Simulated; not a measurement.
# CaZrN2: the cost of one run

Method: DFT PBE, scalar-relativistic, plane waves, PAW.

## 1. The system as given

Symmetry: P-4m2, No. 115, tetragonal system. Conventional cell: a = 3.632 Å, b = 3.632 Å, c = 5.126 Å, α = 90.00°, β = 90.00°, γ = 90.00°. Ca (site symmetry -4m2) has 4 N at 2.22 Å as nearest neighbours. Zr (site symmetry -4m2) has 4 N at 2.22 Å as nearest neighbours. N (site symmetry 2mm) is surrounded by 2 Zr at 2.22 Å and 2 Ca at 2.22 Å.

Structure file:

```
Ca Zr N
1.0
     3.63174    0.00000    0.00000
     0.00000    3.63174    0.00000
     0.00000    0.00000    5.12570
Ca Zr N
1 1 2
Cartesian
  0.0000 0.0000 0.0000
  1.8159 1.8159 2.5629
  0.0000 1.8159 1.2834
  1.8159 0.0000 3.8423
```

Recipe of the guess: species swapped into a database cell of AlGaP2 (P-4m2, No. 115), with Zr on the Al sites, Ca on the Ga sites and N on the P sites. The dimensions are guesses.

## 2. The guess as it stands, on a coarse mesh

The input, input.yaml:

```yaml
crystal:
  lattice:
    - [3.63174269, 0.0, 0.0]
    - [0.0, 3.63174269, 0.0]
    - [0.0, 0.0, 5.12570258]
  atoms:
    - { symbol: Ca, position: [0.0, 0.0, 0.0] }
    - { symbol: Zr, position: [0.5, 0.5, 0.5] }
    - { symbol: "N", position: [0.0, 0.5, 0.25039119] }
    - { symbol: "N", position: [0.5, 0.0, 0.74960881] }
basis:
  ecutwfc: 420
kpoints:
  mp_grid: { grid: [6, 6, 4] }
hamiltonian:
  xc: pbe
scf:
  occupations: { method: gaussian, width: 0.1 }
  lower_state_search: "off"
output:
  forces: true
  stress: true
  eigenvalues: true
```

Launch:

```bash
$ dft run input.yaml --threads 1 --pin off --max-ram 2560MiB --backend cpu --events-out ev --progress --plain --runs-dir out
```

What time and memory should one allow on 1 thread of Intel Xeon Platinum 8259CL at 2.50GHz (Skylake/Cascade Lake), shared host?

About 5.1 s, with a peak of 0.42 GiB.
